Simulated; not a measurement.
# In3TeF: response properties, part 2 of 2

The task, for In3TeF: find the volume at zero pressure.

DFT PBE, scalar-relativistic, plane waves, PAW. This is a trial structure built by rule; it need not be a known or stable form of this composition.

## Step 5: Seeking zero pressure, try 4

input.yaml

```yaml
crystal:
  lattice:
    - [5.2873311427, 0.0, 0.0]
    - [0.0, 5.2873311427, 0.0]
    - [0.0, 0.0, 5.2873311427]
  atoms:
    - { symbol: Te, position: [0.0, 0.0, 0.0] }
    - { symbol: F, position: [0.5, 0.5, 0.5] }
    - { symbol: In, position: [0.5, 0.5, 0.0] }
    - { symbol: In, position: [0.5, 0.0, 0.5] }
    - { symbol: In, position: [0.0, 0.5, 0.5] }
basis:
  ecutwfc: 420
kpoints:
  mp_grid: { grid: [4, 4, 4] }
hamiltonian:
  xc: pbe
scf:
  occupations: { method: gaussian, width: 0.05 }
output:
  forces: true
  stress: true
  eigenvalues: true
```

Launch:

```
$ dft run input.yaml --threads 1 --pin off --max-ram 1228MiB --backend cpu --events-out ev --progress --plain --runs-dir out
```

Log:

```text
[... 36 lines left out ...]
SCF 1 converged in 7 iterations: F = -24582.362928 eV  dr2 = 2.05e-8
SCF converged after 7 iterations
Free energy (F): -24582.362928 eV
Harris-Foulkes:  -24582.362928 eV  (|F-HF|=3.02e-8)
Internal energy: -24582.362840 eV  (E = F + TS)
E sigma→0 (E₀):  -24582.362884 eV
Entropy (-TS):   -0.000088 eV (-0.018 meV/atom)
Fermi energy:    6.813045 eV
--- Per-component energies (eV) ---
  E_band       = -495.933882
  E_kinetic    = 1100.447023
  E_local      = -5644.242687  (includes V_loc(G=0)·N_el)
  E_nonlocal   = 860.592502
  E_hartree    = 2510.224540
  E_xc         = -850.869966
  E_vxc        = -503.535445  (∫ρ·V_xc dr)
  E_paw        = -17311.074297  (= ΣΔE_a)
  E_vpaw       = -1329.643641  (= ΣTr[D̂ρ^β])
  E_aug_tail   = 0.001946  (compensation charges beyond the density's cutoff)
  E_ewald      = -5247.441900
  E_smearing   = -0.000088  (= −TS)
  E_closure    = 0.000000  (closes the sum)
  Σ components = -24582.362928   (vs F -24582.362928, Δ=0.00e0)
--- Forces (eV/Å), atoms counted from 1 ---
  atom   1  Te    -0.00000000     0.00000000    -0.00000000
  atom   2  F      0.00000000     0.00000000     0.00000000
  atom   3  In     0.00000000    -0.00000000     0.00000000
  atom   4  In     0.00000000    -0.00000000     0.00000000
  atom   5  In     0.00000000    -0.00000000     0.00000000
  max |Σ_I F_I| component: 1.48e-28 eV/Å
--- Stress (GPa, compression-positive) ---
       -0.902572       0.000000       0.000000
        0.000000      -0.902572       0.000000
        0.000000       0.000000      -0.902572
  P = ⅓ Tr σ = -0.9026 GPa (-9.026 kbar)
--- Band table (eV; the first three rows and the last of 10) ---
  k-point 0: bands = ["-29.3275", "-29.3275", "-29.3275", "-29.3272", "-29.3272", "-16.6427", "-7.5146", "-7.5146", "-7.5146", "-7.4445", "-7.4445", "-7.3931", "-7.3931", "-7.3931", "-7.3892", "-7.3706", "-7.3706", "-7.3409", "-7.3333", "-7.3333", "-7.3333", "-3.4950", "1.2613", "1.2613", "1.2613", "1.6254", "4.1859", "4.1859", "4.9277", "4.9277", "4.9277", "9.6507", "9.6507", "9.6507", "10.3649", "10.3649", "10.3649"]
  k-point 1: bands = ["-29.3275", "-29.3275", "-29.3275", "-29.3272", "-29.3272", "-16.6373", "-7.5118", "-7.4906", "-7.4906", "-7.4428", "-7.4308", "-7.4086", "-7.3958", "-7.3950", "-7.3950", "-7.3789", "-7.3703", "-7.3605", "-7.3605", "-7.3530", "-7.3333", "-3.4348", "0.9258", "1.3005", "1.3005", "1.4822", "3.9806", "4.3078", "5.0766", "5.0766", "6.2737", "8.9624", "8.9624", "9.1308", "9.2370", "10.1413", "10.1413"]
  k-point 2: bands = ["-29.3275", "-29.3275", "-29.3275", "-29.3272", "-29.3272", "-16.6319", "-7.5088", "-7.4411", "-7.4379", "-7.4348", "-7.4348", "-7.4264", "-7.4264", "-7.4094", "-7.3988", "-7.3902", "-7.3902", "-7.3774", "-7.3736", "-7.3690", "-7.3333", "-3.3697", "0.7318", "1.1710", "1.3399", "1.3399", "4.3169", "4.4498", "5.2633", "5.2633", "6.9054", "8.2681", "8.2681", "8.3881", "10.0767", "10.2638", "10.2638"]
  k-point 9: bands = ["-29.3275", "-29.3275", "-29.3275", "-29.3271", "-29.3271", "-16.6102", "-7.4954", "-7.4954", "-7.4954", "-7.4666", "-7.4594", "-7.4594", "-7.4594", "-7.3952", "-7.3952", "-7.3952", "-7.3774", "-7.3774", "-7.3428", "-7.3428", "-7.3428", "-3.1035", "0.7954", "0.7954", "0.7954", "3.8598", "3.8598", "3.8598", "4.4502", "4.4502", "4.4502", "6.9592", "10.0408", "10.0408", "10.0408", "13.0125", "13.0125"]
```

Run time: 6.9 s. Hardware: 1 thread of Arm Neoverse N1, shared host; peak memory 0.41 GiB.

## Step 6: Seeking zero pressure, try 5

Changes to input.yaml since step 5:

```diff
@@ -2,5 +2,5 @@
   lattice:
-    - [5.2873311427, 0.0, 0.0]
-    - [0.0, 5.2873311427, 0.0]
-    - [0.0, 0.0, 5.2873311427]
+    - [5.2254528121, 0.0, 0.0]
+    - [0.0, 5.2254528121, 0.0]
+    - [0.0, 0.0, 5.2254528121]
   atoms:
```

Launch:

```
$ dft run input.yaml --threads 1 --pin off --max-ram 1228MiB --backend cpu --events-out ev --progress --plain --runs-dir out
```

Log:

```text
[... 36 lines left out ...]
SCF 1 converged in 7 iterations: F = -24582.377915 eV  dr2 = 1.82e-8
SCF converged after 7 iterations
Free energy (F): -24582.377915 eV
Harris-Foulkes:  -24582.377915 eV  (|F-HF|=1.65e-8)
Internal energy: -24582.377886 eV  (E = F + TS)
E sigma→0 (E₀):  -24582.377901 eV
Entropy (-TS):   -0.000029 eV (-0.006 meV/atom)
Fermi energy:    7.243953 eV
--- Per-component energies (eV) ---
  E_band       = -472.784910
  E_kinetic    = 1101.894107
  E_local      = -5544.211595  (includes V_loc(G=0)·N_el)
  E_nonlocal   = 860.689771
  E_hartree    = 2471.596266
  E_xc         = -851.516604
  E_vxc        = -504.450308  (∫ρ·V_xc dr)
  E_paw        = -17311.251125  (= ΣΔE_a)
  E_vpaw       = -1329.896715  (= ΣTr[D̂ρ^β])
  E_aug_tail   = 0.001914  (compensation charges beyond the density's cutoff)
  E_ewald      = -5309.580620
  E_smearing   = -0.000029  (= −TS)
  E_closure    = -0.000000  (closes the sum)
  Σ components = -24582.377915   (vs F -24582.377915, Δ=0.00e0)
--- Forces (eV/Å), atoms counted from 1 ---
  atom   1  Te    -0.00000000     0.00000000     0.00000000
  atom   2  F      0.00000000    -0.00000000     0.00000000
  atom   3  In     0.00000000    -0.00000000     0.00000000
  atom   4  In     0.00000000    -0.00000000     0.00000000
  atom   5  In     0.00000000     0.00000000    -0.00000000
  max |Σ_I F_I| component: 9.90e-29 eV/Å
--- Stress (GPa, compression-positive) ---
        0.013224       0.000000       0.000000
        0.000000       0.013224       0.000000
        0.000000       0.000000       0.013224
  P = ⅓ Tr σ = 0.0132 GPa (0.132 kbar)
--- Band table (eV; the first three rows and the last of 10) ---
  k-point 0: bands = ["-28.9835", "-28.9835", "-28.9835", "-28.9831", "-28.9831", "-16.4109", "-7.1009", "-7.1009", "-7.1009", "-7.0218", "-7.0218", "-6.9648", "-6.9648", "-6.9648", "-6.9625", "-6.9426", "-6.9426", "-6.9052", "-6.8981", "-6.8981", "-6.8981", "-3.2075", "1.4795", "1.4795", "1.4795", "2.0171", "4.6462", "4.6462", "5.2351", "5.2351", "5.2351", "10.1397", "10.1397", "10.1397", "10.8342", "10.8342", "10.8342"]
  k-point 1: bands = ["-28.9835", "-28.9835", "-28.9835", "-28.9831", "-28.9831", "-16.4047", "-7.0976", "-7.0742", "-7.0742", "-7.0199", "-7.0063", "-6.9862", "-6.9679", "-6.9671", "-6.9671", "-6.9511", "-6.9423", "-6.9287", "-6.9287", "-6.9188", "-6.8981", "-3.1420", "1.1782", "1.5218", "1.5218", "1.8053", "4.3821", "4.7804", "5.3903", "5.3903", "6.7122", "9.3916", "9.3916", "9.5371", "9.7069", "10.6186", "10.6186"]
  k-point 2: bands = ["-28.9835", "-28.9835", "-28.9835", "-28.9831", "-28.9831", "-16.3984", "-7.0942", "-7.0209", "-7.0177", "-7.0121", "-7.0121", "-7.0027", "-7.0027", "-6.9822", "-6.9713", "-6.9616", "-6.9616", "-6.9486", "-6.9438", "-6.9390", "-6.8980", "-3.0706", "0.9888", "1.4595", "1.5650", "1.5650", "4.7444", "4.9394", "5.5854", "5.5854", "7.3573", "8.6619", "8.6619", "8.7556", "10.6396", "10.7512", "10.7512"]
  k-point 9: bands = ["-28.9835", "-28.9835", "-28.9835", "-28.9830", "-28.9830", "-16.3734", "-7.0840", "-7.0840", "-7.0840", "-7.0508", "-7.0380", "-7.0380", "-7.0380", "-6.9699", "-6.9699", "-6.9699", "-6.9471", "-6.9471", "-6.9080", "-6.9080", "-6.9080", "-2.7644", "1.0472", "1.0472", "1.0472", "4.1149", "4.1149", "4.1149", "4.8807", "4.8807", "4.8807", "7.3466", "10.5588", "10.5588", "10.5588", "13.5892", "13.5892"]
```

It took 6.9 s on 1 thread of Arm Neoverse N1, shared host; peak memory 0.4 GiB.

Symmetry fixes shape and atoms, so only the volume is sought, on a coarse mesh:

| try | volume (Å³/atom) | pressure (GPa) |
| --- | --- | --- |
| 1 | 15.462 | 71.20 |
| 2 | 19.327 | 27.17 |
| 3 | 23.704 | 8.01 |
| 4 | 29.562 | -0.90 |
| 5 | 28.537 | 0.01 |

## Step 7: Results

What follows sums up all 2 parts.

```
                                            quantity                     value
reference volume V0, last point of the coarse search  28.54 Å³/atom at 0.0 GPa
```

In words: Spin-orbit coupling is left out for Te.
